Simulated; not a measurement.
# Cs2PdC2: one candidate structure, part 2 of 3

Aim: relax Cs2PdC2 from this start, ThCr2Si2 type (I4/mmm, No. 139), and see where it ends.

DFT PBE, scalar-relativistic, plane waves, PAW.

## 3. Relaxing cell and atoms

File input.yaml:

```yaml
crystal:
  lattice:
    - [-2.3927007993, 2.3927007993, 6.2778783348]
    - [2.3927007993, -2.3927007993, 6.2778783348]
    - [2.3927007993, 2.3927007993, -6.2778783348]
  atoms:
    - { symbol: Cs, position: [0.626, 0.626, 0.0] }
    - { symbol: Cs, position: [0.374, 0.374, 0.0] }
    - { symbol: Pd, position: [0.0, 0.0, 0.0] }
    - { symbol: C, position: [0.25, 0.75, 0.5] }
    - { symbol: C, position: [0.75, 0.25, 0.5] }
basis:
  ecutwfc: 420
kpoints:
  mp_grid: { grid: [12, 12, 12] }
hamiltonian:
  xc: pbe
scf:
  occupations: { method: gaussian, width: 0.1 }
output:
  forces: true
  stress: true
  eigenvalues: true
relax:
  adjacent_minimum: "off"
  f_tol: 0.01
  max_steps: 80
  cell: { stress_tol: 0.05 }
```

Command:

```
dft run input.yaml --threads 1 --pin off --max-ram 2560MiB --backend cpu --events-out ev --progress --plain --runs-dir out
```

Standard output:

```text
Warning: RAYON_NUM_THREADS=1 ignored (pool sized by the plan → 1); use --threads N
basis.fft_grid_basis auto: the FFT boxes are laid along the combinations [[1, 0, 1], [0, 1, 1], [0, 0, 1]] of the cell's own vectors, 4.785, 4.785 and 7.132 Å long. The dense box has 32×32×48 points. Along the cell's own vectors, as sized, it would have 48×48×48, 2.25 times as many. Of the 16 symmetry operations that the crystal satisfies within crystal.symmetry.tolerance (time reversal apart; of a slab, those that keep its plane) the dense box along the cell's own vectors carries 16, and the one as laid loses 12 of those. basis.fft_grid_basis: typed keeps the cell's own vectors: state it where this run's energies or levels are differenced outside the engine with another run's, or held beside a run that keeps those vectors.
Engine: dft, aarch64-unknown-linux-gnu
Pseudopotentials: kind: paw
Pseudopotential: Cs, paw, valence charge 9, recommended cutoff 420 eV (normal), Cs.paw
Pseudopotential: Pd, paw, valence charge 18, recommended cutoff 420 eV (normal), Pd.paw
Pseudopotential: C, paw, valence charge 4, recommended cutoff 420 eV (normal), C.paw
Functional definition: PBE
  parameter kappa = 0.804
  parameter beta = 0.06672455060314922
  exchange = pbe_x(kappa = kappa, mu = beta*pi^2/3)
  correlation = pbe_c(beta = beta)
Crystal: 5 atoms, lattice volume = 143.764 Å³
Basis set: ecut = 420 eV, 2773 PW (Γ), FFT grids on a1+a3, a2+a3, a3, exchange–correlation on 64×64×96 points (8 copies of the dense FFT grid, shifted against one another)
Bands: 27, of which v1, the nominal top of the filled ones, is band 22 counted from 1 (21 counted from 0)
Symmetry: 16 space group operations
Space group: I4/mmm (ITA 139), of the structure as read, at distance tolerance 5.2e-5 Å
k-points: 163 of 1728
Non-local potential: Cs, projectors of the file, l = 0: 3, l = 1: 2, l = 2: 2, l = 3: 2
Non-local potential: Pd, projectors of the file, l = 0: 2, l = 1: 2, l = 2: 2, l = 3: 1
Non-local potential: C, projectors of the file, l = 0: 2, l = 1: 2, l = 2: 1
PAW form: soft (Blöchl's): semilocal exchange-correlation on the pseudo side does not see the compensation charge
PAW one-centre angular grid: Cs, 194 points (default); XC on 64 Gauss nodes
PAW one-centre angular grid: Pd, 590 points (default); XC on 64 Gauss nodes
PAW one-centre angular grid: C, 110 points (default); XC on 64 Gauss nodes
Initial density: superposition of atomic densities (neutral atoms: chi_scale 0, normalization atom), corrected by the library's trained network
Initial wavefunctions: pseudopotential atomic-orbital guess
Functional: x = pbe(κ = 0.804, μ = 0.2195149727645171), c = pbe(β = 0.06672455060314922)
SCF iter   1: F=—  HF=-18801.873530 eV  |F-HF|=—  |Δ(HF+E_count)|=         —  Δρ=1.02e-2  dr2=5.41e-1  ethr=1.77e-3  ⟨swp⟩=6.8  Hψ=19832  notcnv=0
preconditioner: auto → Kerker (q_TF=auto, 2.240 Å⁻¹)  [metal: Δε(μ)=0.001 eV  Ē_g=5.530 eV  σ=0.100 eV  W_gap=0.00  n_scr=32 (ndim 8)  ℏωp=17.5 eV  f_vac=0.000  D(μ)=9.95/eV (n_scr^D=110)]
SCF iter   2: F=—  HF=-18801.843917 eV  |F-HF|=—  |Δ(HF+E_count)|=   2.96e-2  Δρ=5.55e-3  dr2=1.79e-1  ethr=1.23e-3  ⟨swp⟩=1.0  Hψ=5707  notcnv=0
SCF iter   3: F=—  HF=-18801.827925 eV  |F-HF|=—  |Δ(HF+E_count)|=   1.60e-2  Δρ=9.95e-4  dr2=4.67e-3  ethr=4.06e-4  ⟨swp⟩=1.0  Hψ=4387  notcnv=0
SCF iter   4: F=—  HF=-18801.827776 eV  |F-HF|=—  |Δ(HF+E_count)|=   1.48e-4  Δρ=3.36e-4  dr2=1.87e-4  ethr=1.06e-5  ⟨swp⟩=2.4  Hψ=7133  notcnv=0
SCF iter   5: F=—  HF=-18801.827840 eV  |F-HF|=—  |Δ(HF+E_count)|=   6.40e-5  Δρ=1.73e-4  dr2=6.50e-5  ethr=4.25e-7  ⟨swp⟩=2.3  Hψ=7786  notcnv=0
SCF iter   6: F=—  HF=-18801.827866 eV  |F-HF|=—  |Δ(HF+E_count)|=   2.59e-5  Δρ=5.78e-5  dr2=8.50e-6  ethr=1.48e-7  ⟨swp⟩=2.3  Hψ=6666  notcnv=0
SCF iter   7: F=—  HF=-18801.827868 eV  |F-HF|=—  |Δ(HF+E_count)|=   1.95e-6  Δρ=1.44e-5  dr2=8.12e-7  ethr=1.93e-8  ⟨swp⟩=2.3  Hψ=6218  notcnv=0
SCF iter   8: F=-18801.827869 eV  HF=-18801.827869 eV  |F-HF|=1.25e-8  |Δ(HF+E_count)|=   4.64e-7  Δρ=4.56e-6  dr2=8.21e-8  ethr=2.27e-10  ⟨swp⟩=6.4  Hψ=18255  notcnv=0
SCF 1 converged in 8 iterations: F = -18801.827869 eV  dr2 = 8.21e-8
relax step   1: F+E_penalty+E_count = -18801.82786864 eV  Δ(F+E_penalty+E_count) = +0.000e0 eV  max|allowed force component| = 1.517e-1 eV/Å  Δτ_max = 0.0000 Å  P = +2.022 GPa  Ω = 143.764 Å³  (8 SCF iters, dr2 threshold 1.00e-7 eV, accepted)
[... from here on, the SCF cycles and remarks between the steps are left out ...]
relax step   2: F+E_penalty+E_count = -18802.04118735 eV  Δ(F+E_penalty+E_count) = -2.133e-1 eV  max|allowed force component| = 3.957e-1 eV/Å  Δτ_max = 0.0193 Å  P = +0.847 GPa  Ω = 149.690 Å³  energy of the carried Pulay correction = -2.683e-3 eV  (8 SCF iters, dr2 threshold 5.00e-7 eV, accepted)
relax step   3: F+E_penalty+E_count = -18802.20680122 eV  Δ(F+E_penalty+E_count) = -1.656e-1 eV  max|allowed force component| = 4.357e-1 eV/Å  Δτ_max = 0.0994 Å  P = -0.485 GPa  Ω = 155.275 Å³  energy of the carried Pulay correction = -5.114e-3 eV  (9 SCF iters, dr2 threshold 5.00e-7 eV, accepted)
relax step   4: F+E_penalty+E_count = -18802.44576966 eV  Δ(F+E_penalty+E_count) = -2.390e-1 eV  max|allowed force component| = 1.527e-1 eV/Å  Δτ_max = 0.0044 Å  P = -1.130 GPa  Ω = 154.053 Å³  energy of the carried Pulay correction = -4.589e-3 eV  (8 SCF iters, dr2 threshold 5.00e-7 eV, accepted)
relax step   5: F+E_penalty+E_count = -18802.79741261 eV  Δ(F+E_penalty+E_count) = -3.516e-1 eV  max|allowed force component| = 4.750e-2 eV/Å  Δτ_max = 0.0077 Å  P = -1.645 GPa  Ω = 146.310 Å³  energy of the carried Pulay correction = -1.166e-3 eV  (7 SCF iters, dr2 threshold 5.00e-7 eV, accepted)
relax step   6: F+E_penalty+E_count = -18803.20126677 eV  Δ(F+E_penalty+E_count) = -4.039e-1 eV  max|allowed force component| = 1.700e-2 eV/Å  Δτ_max = 0.0147 Å  P = -2.281 GPa  Ω = 137.246 Å³  energy of the carried Pulay correction = +3.081e-3 eV  (8 SCF iters, dr2 threshold 5.00e-7 eV, accepted)
relax step   7: F+E_penalty+E_count = -18803.61103885 eV  Δ(F+E_penalty+E_count) = -4.098e-1 eV  max|allowed force component| = 6.461e-2 eV/Å  Δτ_max = 0.0166 Å  P = -2.610 GPa  Ω = 127.261 Å³  energy of the carried Pulay correction = +8.089e-3 eV  (8 SCF iters, dr2 threshold 5.00e-7 eV, accepted)
relax step   8: F+E_penalty+E_count = -18803.92853243 eV  Δ(F+E_penalty+E_count) = -3.175e-1 eV  max|allowed force component| = 6.087e-2 eV/Å  Δτ_max = 0.0143 Å  P = -1.251 GPa  Ω = 114.964 Å³  energy of the carried Pulay correction = +1.479e-2 eV  (7 SCF iters, dr2 threshold 5.00e-7 eV, accepted)
relax step   9: F+E_penalty+E_count = -18804.05621741 eV  Δ(F+E_penalty+E_count) = -1.277e-1 eV  max|allowed force component| = 1.469e-1 eV/Å  Δτ_max = 0.0254 Å  P = +1.219 GPa  Ω = 103.653 Å³  energy of the carried Pulay correction = +2.155e-2 eV  (7 SCF iters, dr2 threshold 5.00e-7 eV, accepted)
relax step  10: F+E_penalty+E_count = -18804.05120964 eV  Δ(F+E_penalty+E_count) = +5.008e-3 eV  max|allowed force component| = 5.260e-2 eV/Å  Δτ_max = 0.0271 Å  P = -1.369 GPa  Ω = 105.934 Å³  energy of the carried Pulay correction = +2.013e-2 eV  (7 SCF iters, dr2 threshold 5.00e-7 eV, rejected (line search))
relax step  11: F+E_penalty+E_count = -18804.06556025 eV  Δ(F+E_penalty+E_count) = -9.343e-3 eV  max|allowed force component| = 1.306e-1 eV/Å  Δτ_max = 0.0306 Å  P = +0.208 GPa  Ω = 104.984 Å³  energy of the carried Pulay correction = +2.072e-2 eV  (10 SCF iters, accepted)
relax step  12: F+E_penalty+E_count = -18804.06848489 eV  Δ(F+E_penalty+E_count) = -2.925e-3 eV  max|allowed force component| = 1.493e-2 eV/Å  Δτ_max = 0.0148 Å  P = -0.015 GPa  Ω = 104.913 Å³  energy of the carried Pulay correction = +2.076e-2 eV  (6 SCF iters, dr2 threshold 5.00e-7 eV, accepted)
relax step  13: F+E_penalty+E_count = -18804.06850747 eV  Δ(F+E_penalty+E_count) = -2.258e-5 eV  max|allowed force component| = 1.150e-3 eV/Å  Δτ_max = 0.0014 Å  P = +0.000 GPa  Ω = 105.010 Å³  energy of the carried Pulay correction = +2.070e-2 eV  (6 SCF iters, dr2 threshold 3.22e-8 eV, accepted)
relax step  14: F+E_penalty+E_count = -18804.54032401 eV  Δ(F+E_penalty+E_count) = -4.718e-1 eV  max|allowed force component| = 5.074e-3 eV/Å  Δτ_max = 0.0000 Å  P = +3.883 GPa  Ω = 105.010 Å³  stress off target by 1.12e1 GPa  SCF on the basis re-selected at this cell (its energy is not comparable with the rows above)  (9 SCF iters)
relax step  15: F+E_penalty+E_count = -18804.79211896 eV  Δ(F+E_penalty+E_count) = -2.518e-1 eV  max|allowed force component| = 6.611e-3 eV/Å  Δτ_max = 0.0134 Å  P = +3.712 GPa  Ω = 104.638 Å³  energy of the carried Pulay correction = -3.883e-4 eV  (6 SCF iters, dr2 threshold 5.00e-7 eV, accepted)
relax step  16: F+E_penalty+E_count = -18805.01251192 eV  Δ(F+E_penalty+E_count) = -2.204e-1 eV  max|allowed force component| = 4.372e-2 eV/Å  Δτ_max = 0.0104 Å  P = +2.741 GPa  Ω = 106.392 Å³  energy of the carried Pulay correction = -1.824e-3 eV  (6 SCF iters, dr2 threshold 5.00e-7 eV, accepted)
relax step  17: F+E_penalty+E_count = -18805.21744067 eV  Δ(F+E_penalty+E_count) = -2.049e-1 eV  max|allowed force component| = 1.094e-2 eV/Å  Δτ_max = 0.0173 Å  P = +2.368 GPa  Ω = 106.840 Å³  energy of the carried Pulay correction = -2.626e-3 eV  (7 SCF iters, dr2 threshold 5.00e-7 eV, accepted)
relax step  18: F+E_penalty+E_count = -18805.40006198 eV  Δ(F+E_penalty+E_count) = -1.826e-1 eV  max|allowed force component| = 5.647e-3 eV/Å  Δτ_max = 0.0123 Å  P = +2.237 GPa  Ω = 106.898 Å³  energy of the carried Pulay correction = -3.233e-3 eV  (7 SCF iters, dr2 threshold 5.00e-7 eV, accepted)
relax step  19: F+E_penalty+E_count = -18805.55113609 eV  Δ(F+E_penalty+E_count) = -1.511e-1 eV  max|allowed force component| = 2.204e-2 eV/Å  Δτ_max = 0.0133 Å  P = +1.536 GPa  Ω = 108.071 Å³  energy of the carried Pulay correction = -4.401e-3 eV  (7 SCF iters, dr2 threshold 5.00e-7 eV, accepted)
relax step  20: F+E_penalty+E_count = -18805.64492389 eV  Δ(F+E_penalty+E_count) = -9.379e-2 eV  max|allowed force component| = 4.304e-2 eV/Å  Δτ_max = 0.0050 Å  P = +0.580 GPa  Ω = 108.745 Å³  energy of the carried Pulay correction = -5.327e-3 eV  (7 SCF iters, dr2 threshold 5.00e-7 eV, accepted)
relax step  21: F+E_penalty+E_count = -18805.66526519 eV  Δ(F+E_penalty+E_count) = -2.034e-2 eV  max|allowed force component| = 1.368e-2 eV/Å  Δτ_max = 0.0118 Å  P = -0.047 GPa  Ω = 109.063 Å³  energy of the carried Pulay correction = -5.886e-3 eV  (6 SCF iters, dr2 threshold 5.00e-7 eV, accepted)
relax step  22: F+E_penalty+E_count = -18805.66550508 eV  Δ(F+E_penalty+E_count) = -2.399e-4 eV  max|allowed force component| = 8.680e-4 eV/Å  Δτ_max = 0.0022 Å  P = +0.021 GPa  Ω = 108.841 Å³  energy of the carried Pulay correction = -5.794e-3 eV  (7 SCF iters, dr2 threshold 2.17e-8 eV, accepted)
relax step  23: F+E_penalty+E_count = -18805.78166535 eV  Δ(F+E_penalty+E_count) = -1.162e-1 eV  max|allowed force component| = 8.699e-3 eV/Å  Δτ_max = 0.0000 Å  P = +1.192 GPa  Ω = 108.841 Å³  stress off target by 3.19e0 GPa  SCF on the basis re-selected at this cell (its energy is not comparable with the rows above)  (9 SCF iters)
relax step  24: F+E_penalty+E_count = -18805.81578884 eV  Δ(F+E_penalty+E_count) = -3.412e-2 eV  max|allowed force component| = 2.449e-2 eV/Å  Δτ_max = 0.0156 Å  P = -0.050 GPa  Ω = 111.676 Å³  energy of the carried Pulay correction = -2.006e-3 eV  (7 SCF iters, dr2 threshold 5.00e-7 eV, accepted)
relax step  25: F+E_penalty+E_count = -18805.81849616 eV  Δ(F+E_penalty+E_count) = -2.707e-3 eV  max|allowed force component| = 6.947e-3 eV/Å  Δτ_max = 0.0001 Å  P = +0.013 GPa  Ω = 111.377 Å³  energy of the carried Pulay correction = -1.834e-3 eV  (6 SCF iters, dr2 threshold 5.00e-7 eV, accepted)
relax step  26: F+E_penalty+E_count = -18805.82078810 eV  Δ(F+E_penalty+E_count) = -2.292e-3 eV  max|allowed force component| = 6.561e-3 eV/Å  Δτ_max = 0.0000 Å  P = +0.015 GPa  Ω = 111.377 Å³  stress off target by 8.27e-2 GPa  SCF on the basis re-selected at this cell (its energy is not comparable with the rows above)  (6 SCF iters)
relax step  27: F+E_penalty+E_count = -18805.82080727 eV  Δ(F+E_penalty+E_count) = -1.917e-5 eV  max|allowed force component| = 3.870e-5 eV/Å  Δτ_max = 0.0008 Å  P = -0.001 GPa  Ω = 111.404 Å³  energy of the carried Pulay correction = -1.928e-5 eV  (7 SCF iters, dr2 threshold 1.71e-8 eV, accepted)
relax step  28: F+E_penalty+E_count = -18805.82082906 eV  Δ(F+E_penalty+E_count) = -2.179e-5 eV  max|allowed force component| = 7.352e-5 eV/Å  Δτ_max = 0.0000 Å  P = -0.001 GPa  Ω = 111.404 Å³  stress off target by 5.24e-3 GPa  SCF on the basis re-selected at this cell (its energy is not comparable with the rows above)  (9 SCF iters)
basis re-selected at this cell: Δ(F+E_penalty+E_count) = -2.179e-5 eV, ΔP = -0.000 GPa vs the last step (what re-selecting the basis moved, of the pressure what is left beyond the Pulay correction that the steps carried, after the strain that the cell walked since its last selection, with what the two solves' SCF thresholds leave and, on support functions, any second-order correction that the steps lacked; it is no measure of the basis error at this ecutwfc). This SCF's stress stands 5.24e-3 GPa from its target on what of the cell is left free (relax.cell.stress_tol is 5.00e-2 GPa) and its largest allowed force component is 7.35e-5 eV/Å (relax.f_tol is 1.00e-2 eV/Å): within both
SCF converged after 9 iterations
Free energy (F): -18805.820829 eV
Harris-Foulkes:  -18805.820829 eV  (|F-HF|=3.64e-12)
Internal energy: -18805.803807 eV  (E = F + TS)
E sigma→0 (E₀):  -18805.812318 eV
Entropy (-TS):   -0.017022 eV (-3.404 meV/atom)
Fermi energy:    9.362997 eV
--- Per-component energies (eV) ---
  E_band       = -305.338585
  E_kinetic    = 957.704715
  E_local      = -4257.614884  (includes V_loc(G=0)·N_el)
  E_nonlocal   = 334.846949
  E_hartree    = 1809.708747
  E_xc         = -608.629740
  E_vxc        = -577.288617  (∫ρ·V_xc dr)
  E_paw        = -14080.222872  (= ΣΔE_a)
  E_vpaw       = -382.404449  (= ΣTr[D̂ρ^β])
  E_aug_tail   = 0.000208  (compensation charges beyond the density's cutoff)
  E_ewald      = -2961.596930
  E_smearing   = -0.017022  (= −TS)
  E_closure    = 0.000000  (closes the sum)
  Σ components = -18805.820829   (vs F -18805.820829, Δ=0.00e0)
--- Forces (eV/Å), atoms counted from 1 ---
  atom   1  Cs     0.00000000    -0.00000000     0.00007352
  atom   2  Cs    -0.00000000    -0.00000000    -0.00007352
  atom   3  Pd     0.00000000    -0.00000000    -0.00000000
  atom   4  C     -0.00000000     0.00000000     0.00000000
  atom   5  C      0.00000000     0.00000000    -0.00000000
  max |Σ_I F_I| component: 1.08e-18 eV/Å
--- Stress (GPa, compression-positive) ---
        0.001212       0.000000      -0.000000
        0.000000       0.001212       0.000000
       -0.000000       0.000000      -0.005243
  P = ⅓ Tr σ = -0.0009 GPa (-0.009 kbar)
--- Band table (eV; the first three rows and the last of 163) ---
  k-point 0: bands = ["-73.6316", "-39.4407", "-39.3470", "-39.3470", "-13.8939", "-13.8871", "-2.9888", "-0.5937", "-0.0514", "1.8787", "1.8787", "1.8924", "1.8924", "5.8385", "6.6801", "6.9942", "7.1103", "8.0637", "8.0891", "8.0891", "8.4654", "8.4654", "8.9559", "11.0752", "11.3895", "11.6502", "12.0060"]
[... 3 lines left out ...]
--- Relaxed structure (24 steps of the walk, 23 accepted, 4 SCFs on fresh bases) ---
  F+E_penalty+E_count = -18805.82082906 eV   max|allowed force component| = 7.352e-5 eV/Å   (the final SCF, on the basis selected at the relaxed cell)
  cell:  # Å, volume = 111.4035 Å³
    - [-1.5830504441403759, 1.5830504441403759, 11.11346452615221]
    - [1.5830504441403759, -1.5830504441403759, 11.11346452615221]
    - [1.5830504441403759, 1.5830504441403759, -11.11346452615221]
  atoms:
    - { symbol: Cs, position: [0.6230615454885604, 0.6230615454885604, 2.1355642660194763e-34] }
    - { symbol: Cs, position: [0.37693845451143965, 0.37693845451143965, 2.292794195262028e-34] }
    - { symbol: Pd, position: [2.0724240541116733e-20, 2.0724240541116736e-20, 9.43421472685364e-35] }
    - { symbol: C, position: [0.25, 0.75, 0.49999999999999994] }
    - { symbol: C, position: [0.75, 0.25, 0.49999999999999994] }
```

Wall time 19 min (1 thread of Arm Neoverse V1, shared host); peak memory 0.75 GiB.

The steps of the relaxation:

```
step  E - E(step 1) (eV/cell)  largest force component (eV/Å)  pressure (GPa)  volume (Å³)
   1                   0.0000                          0.1517            2.02       143.76
   2                  -0.2133                          0.3957            0.85       149.69
   3                  -0.3789                          0.4357           -0.48       155.27
   4                  -0.6179                          0.1527           -1.13       154.05
   5                  -0.9695                          0.0475           -1.65       146.31
   6                  -1.3734                          0.0170           -2.28       137.25
   7                  -1.7832                          0.0646           -2.61       127.26
   8                  -2.1007                          0.0609           -1.25       114.96
   9                  -2.2283                          0.1469            1.22       103.65
  10                  -2.2233                          0.0526           -1.37       105.93
  11                  -2.2377                          0.1306            0.21       104.98
  12                  -2.2406                          0.0149           -0.01       104.91
  13                  -2.2406                          0.0011            0.00       105.01
  14                  -2.7125                          0.0051            3.88       105.01
  15                  -2.9643                          0.0066            3.71       104.64
  16                  -3.1846                          0.0437            2.74       106.39
  17                  -3.3896                          0.0109            2.37       106.84
  18                  -3.5722                          0.0056            2.24       106.90
  19                  -3.7233                          0.0220            1.54       108.07
  20                  -3.8171                          0.0430            0.58       108.75
  21                  -3.8374                          0.0137           -0.05       109.06
  22                  -3.8376                          0.0009            0.02       108.84
  23                  -3.9538                          0.0087            1.19       108.84
  24                  -3.9879                          0.0245           -0.05       111.68
  25                  -3.9906                          0.0069            0.01       111.38
  26                  -3.9929                          0.0066            0.01       111.38
  27                  -3.9929                          0.0000            0.00       111.40
  28                  -3.9930                          0.0001            0.00       111.40
```

Step 1 is the start. Steps 14, 23, 26, 28 each repeat the geometry before them on a plane-wave basis chosen anew, so the energy can jump there without any move. Step 10 was tried and not accepted.

Lengths and angles in the start's conventional setting:

|  | before | after | change |
| --- | --- | --- | --- |
| a (Å) | 4.785 | 3.166 | -33.8 % |
| b (Å) | 4.785 | 3.166 | -33.8 % |
| c (Å) | 12.556 | 22.227 | +77.0 % |
| volume (Å³/atom) | 28.75 | 22.28 | -22.5 % |
| shortest distance (Å) | 2.855 | 2.239 | -21.6 % |
| space group (0.01 Å) | I4/mmm | I4/mmm | same |

The run keeps the 16 symmetry operations of the start, so it could not have lowered the symmetry.

## 4. A run with other settings

File input.yaml:

```yaml
crystal:
  lattice:
    - [-1.5830504441, 1.5830504441, 11.1134645262]
    - [1.5830504441, -1.5830504441, 11.1134645262]
    - [1.5830504441, 1.5830504441, -11.1134645262]
  atoms:
    - { symbol: Cs, position: [0.6230615455, 0.6230615455, 0.0] }
    - { symbol: Cs, position: [0.3769384545, 0.3769384545, 0.0] }
    - { symbol: Pd, position: [0.0, 0.0, 0.0] }
    - { symbol: C, position: [0.25, 0.75, 0.5] }
    - { symbol: C, position: [0.75, 0.25, 0.5] }
kpoints:
  mp_grid: { grid: [12, 12, 12] }
hamiltonian:
  xc: r2scan
scf:
  occupations: { method: gaussian, width: 0.1 }
output:
  forces: true
  eigenvalues: true
  stress: true
accuracy: medium
```

Command:

```
dft run input.yaml --threads 1 --pin off --max-ram 2560MiB --backend cpu --events-out ev --progress --plain --runs-dir out
```

Standard output, shortened:

```text
Warning: RAYON_NUM_THREADS=1 ignored (pool sized by the plan → 1); use --threads N
[...]
Pseudopotentials: kind: paw
Pseudopotential: Cs, paw, valence charge 9, recommended cutoff 500 eV (meta_gga), Cs.paw
Pseudopotential: Pd, paw, valence charge 18, recommended cutoff 500 eV (meta_gga), Pd.paw
Pseudopotential: C, paw, valence charge 4, recommended cutoff 500 eV (meta_gga), C.paw
Functional definition: r2SCAN
[...]
Crystal: 5 atoms, lattice volume = 111.404 Å³
[...]
  atom   2  Cs    -0.00000000     0.00000000     0.01413872
  atom   3  Pd     0.00000000     0.00000000     0.00000000
  atom   4  C      0.00000000    -0.00000000     0.00000000
  atom   5  C      0.00000000    -0.00000000     0.00000000
[...]
--- Stress (GPa, compression-positive) ---
       -0.383819      -0.000000      -0.000000
       -0.000000      -0.383819      -0.000000
       -0.000000       0.000000      -0.660070
  P = ⅓ Tr σ = -0.4759 GPa (-4.759 kbar)
--- Band table (eV; the first three rows and the last of 163) ---
[... band rows left out ...]
[...]
```

Run time: 80 s. Hardware: 1 thread of Arm Neoverse V1, shared host; peak memory 0.87 GiB.

## 5. Checking the result

The program finished normally. That alone doesn't make the input a sound one.

The shortest distance in the input is 2.24 Å, between atoms 4 (C) and 5 (C).


```csv
run,ending,energy change,pressure (GPa),gap (eV),force (eV/Å),cycles,time
step 3,converged,-,0.0,0.00,0.00,-,19 min
altered,converged,not comparable,-0.5,0.00,0.01,9,80 s
```

A change of functional puts the total energy on another scale; the pressure goes from 0.0 to -0.5 GPa. The accuracy level and cutoff changed too.

[end of part 2 of 3]
